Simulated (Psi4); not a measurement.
# SnGeH6 (SMILES [GeH3][SnH3]) at TPSSh/def2-SVP (core potential)

Aim: the energy change on altering one bond length of SnGeH6 at TPSSh/def2-SVP (core potential), from 2 runs. 

The calculation is run with Psi4 1.11.

3 further runs of the same task are left out: 3 set aside as unsound or not needed. Runs told in other sessions of the task aren't counted.

### Step 1. Starting point

The species is SnGeH6 (8 atoms), meant as a singlet with charge 0. SMILES: `[GeH3][SnH3]`. The coordinates come from a PBE0-D4/def2-TZVP relaxation.

Bond lengths: Ge1–Sn2 2.595 Å, Ge1–H3 1.538 Å, Ge1–H4 1.538 Å, Ge1–H5 1.538 Å, Sn2–H6 1.707 Å, Sn2–H7 1.707 Å, Sn2–H8 1.707 Å. Some angles: Ge1–Sn2–H6 110.4°, Ge1–Sn2–H7 110.5°, Ge1–Sn2–H8 110.4°, Sn2–Ge1–H3 110.4°, Sn2–Ge1–H4 110.4°, Sn2–Ge1–H5 110.4°, H6–Sn2–H7 108.5°, H6–Sn2–H8 108.5°, H7–Sn2–H8 108.5°, H3–Ge1–H4 108.5°.

### Step 2. The energy at TPSSh/def2-SVP (core potential)

File calc.py:

```python
import psi4

psi4.set_memory(2200000000)
psi4.set_num_threads(1)
psi4.core.set_output_file('output.dat', False)

molecule = psi4.geometry("""
0 1
Ge    -0.754100     0.285800    -1.041300
Sn     0.751500    -0.290300     0.992300
H     -1.830800     1.307300    -0.639500
H     -1.453400    -0.978600    -1.567000
H      0.087500     0.886500    -2.179300
H     -0.187600    -0.932800     2.265200
H      1.931000    -1.444200     0.553800
H      1.547900     1.109100     1.560100
symmetry c1
""")

psi4.set_options({
    'basis': 'def2-SVP',
    'puream': True,
    'e_convergence': 1e-09,
    'd_convergence': 1e-08,
    'scf_type': 'pk',
    'dft_radial_points': 99,
    'dft_spherical_points': 590,
})

result, w = psi4.energy("TPSSH", molecule=molecule, return_wfn=True)
print('E =', round(result, 9))
```

On the command line:

```sh
python calc.py
```

output.dat:

```text
[...]
    !!!  WARNING: ECP capability is in beta. Please check occupations closely.  !!!
[...]
  Running in c1 symmetry.
[...]
  Nuclear repulsion =  223.743526757569867
[...]
  Multiplicity = 1
[...]
  Nalpha       = 30
  Nbeta        = 30
[...]
    Number of basis functions: 88
[...]
   @RKS iter   1: -2292.91877239233236   -2.71152e+00   2.81322e-02 DIIS/ADIIS
[...]
   @RKS iter  11: -2294.52504380113669   -9.54969e-12   7.34095e-09 DIIS
[...]
    Orbital Energies [Eh]
    ---------------------
    Doubly Occupied:
       1A   -398.426441     2A    -49.567441     3A    -44.072504
       4A    -44.071971     5A    -44.071970     6A     -6.150364
       7A     -5.023873     8A     -4.318939     9A     -4.317800
      10A     -4.317800    11A     -3.377435    12A     -3.376532
      13A     -3.376532    14A     -1.152467    15A     -1.152467
      16A     -1.152026    17A     -1.150165    18A     -1.150165
      19A     -0.983898    20A     -0.983898    21A     -0.982503
      22A     -0.979758    23A     -0.979757    24A     -0.549574
      25A     -0.482611    26A     -0.340049    27A     -0.340042
      28A     -0.311435    29A     -0.311423    30A     -0.272553
[...]
  @RKS Final Energy: -2294.52504380113669
   => Energetics <=
    Nuclear Repulsion Energy =            223.7435267575698674
    One-Electron Energy =               -3720.3321680823546558
    Two-Electron Energy =                1291.5936150918687417
    DFT Exchange-Correlation Energy =     -89.5300175682202877
    Empirical Dispersion Energy =           0.0000000000000000
    VV10 Nonlocal Energy =                  0.0000000000000000
    Total Energy =                      -2294.5250438011366896
[...]
 Multipole Moments:
 ------------------------------------------------------------------------------------
     Multipole            Electronic (a.u.)      Nuclear  (a.u.)        Total (a.u.)
 ------------------------------------------------------------------------------------
 L = 1.  Multiply by 2.5417464519 to convert [e a0] to [Debye]
 Dipole X            :         33.7058158          -33.7272120           -0.0213963
 Dipole Y            :        -12.8970881           12.9052945            0.0082064
 Dipole Z            :         45.5230019          -45.5524116           -0.0294097
 Magnitude           :                                                    0.0372837
[...]
```

The script printed:

```text
E = -2294.525043801
```

Run time: 24 s. Hardware: 1 thread of Intel Xeon 6975P-C (Granite Rapids), shared host; peak memory 1.4 GiB.

### Step 3. The distorted shape: energy and gradient at TPSSh/def2-SVP (core potential)

File calc.in:

```
memory 2200 MB

molecule {
  0 1
  Ge    -1.006600     0.105576    -0.699873
  Sn     0.499000    -0.470524     1.333727
  H     -2.083300     1.127076    -0.298073
  H     -1.705900    -1.158824    -1.225573
  H      0.087500     0.886500    -2.179300
  H     -0.440100    -1.113024     2.606627
  H      1.678500    -1.624424     0.895227
  H      1.295400     0.928876     1.901527
  units angstrom
  symmetry c1
}

set {
  basis                def2-SVP
  reference            rks
  puream               true
  e_convergence        1e-09
  d_convergence        1e-08
  scf_type             pk
  dft_radial_points    99
  dft_spherical_points 590
}

E = gradient('tpssh')
```

On the command line:

```sh
psi4 -n 1 calc.in calc.out
```

calc.out, cut to the lines that bear on the results:

```text
[...]
    !!!  WARNING: ECP capability is in beta. Please check occupations closely.  !!!
[...]
  Running in c1 symmetry.
[...]
  Nuclear repulsion =  220.817860951868454
[...]
  Multiplicity = 1
[...]
  Nalpha       = 30
  Nbeta        = 30
[...]
    Number of basis functions: 88
[...]
   @RKS iter   1: -2292.77077380634501   -2.74051e+00   2.83016e-02 ADIIS/DIIS
[...]
   @RKS iter  12: -2294.48919196037605   -1.59162e-11   6.61438e-09 DIIS
[...]
  @RKS Final Energy: -2294.48919196037605
   => Energetics <=
    Nuclear Repulsion Energy =            220.8178609518684539
    One-Electron Energy =               -3714.0596447164321035
    Two-Electron Energy =                1288.2116084362087349
    DFT Exchange-Correlation Energy =     -89.4590166320214877
    Empirical Dispersion Energy =           0.0000000000000000
    VV10 Nonlocal Energy =                  0.0000000000000000
    Total Energy =                      -2294.4891919603760471
[...]
 Multipole Moments:
 ------------------------------------------------------------------------------------
     Multipole            Electronic (a.u.)      Nuclear  (a.u.)        Total (a.u.)
 ------------------------------------------------------------------------------------
 L = 1.  Multiply by 2.5417464519 to convert [e a0] to [Debye]
 Dipole X            :         33.2576718          -33.3944167           -0.1367449
 Dipole Y            :        -13.2664190           13.1428300           -0.1235889
 Dipole Z            :         46.2511674          -46.0024129            0.2487546
 Magnitude           :                                                    0.3096001
[...]
  -Total Gradient:
     Atom            X                  Y                   Z
    ------   -----------------  -----------------  -----------------
       1       -0.030538901581    -0.021167629614     0.039725623694
       2       -0.002964077396    -0.000717471425     0.000570789553
       3        0.000214018504    -0.002140870940     0.002296249831
       4       -0.000118267552    -0.000045407608     0.003136026138
       5        0.033467241968     0.023384176806    -0.043996455236
       6        0.001934610307     0.000928600463    -0.001595801481
       7       -0.001237837686     0.001467237573     0.000568660737
       8       -0.000756951512    -0.001709122631    -0.000704647184
[...]
```

Wall time 31 s (1 thread of Intel Xeon 6975P-C (Granite Rapids), shared host); peak memory 1.4 GiB.

### Step 4. Results

Level: TPSSh/def2-SVP (core potential).

| quantity | value |
| --- | --- |
| first shape: total energy | -2294.52504 Eh |
| first shape: dipole moment | 0.09 D |
| first shape: HOMO energy | -7.42 eV |
| first shape: LUMO energy | -0.23 eV |
| first shape: HOMO–LUMO gap | 7.19 eV |
| distorted shape: total energy | -2294.48919 Eh |
| distorted shape: dipole moment | 0.79 D |
| distorted shape: HOMO energy | -7.42 eV |
| distorted shape: LUMO energy | -1.36 eV |
| distorted shape: HOMO–LUMO gap | 6.06 eV |
| distorted shape: largest force on an atom | 3.086 eV/Å |
| energy change with the Ge1–H5 bond stretched from 1.538 to 1.999 Å | 0.976 eV |

In words: With the Ge1–H5 bond stretched from 1.538 to 1.999 Å the energy rises by 0.98 eV (22.5 kcal/mol). The first shape isn't relaxed at this level, so the change isn't measured from a minimum.
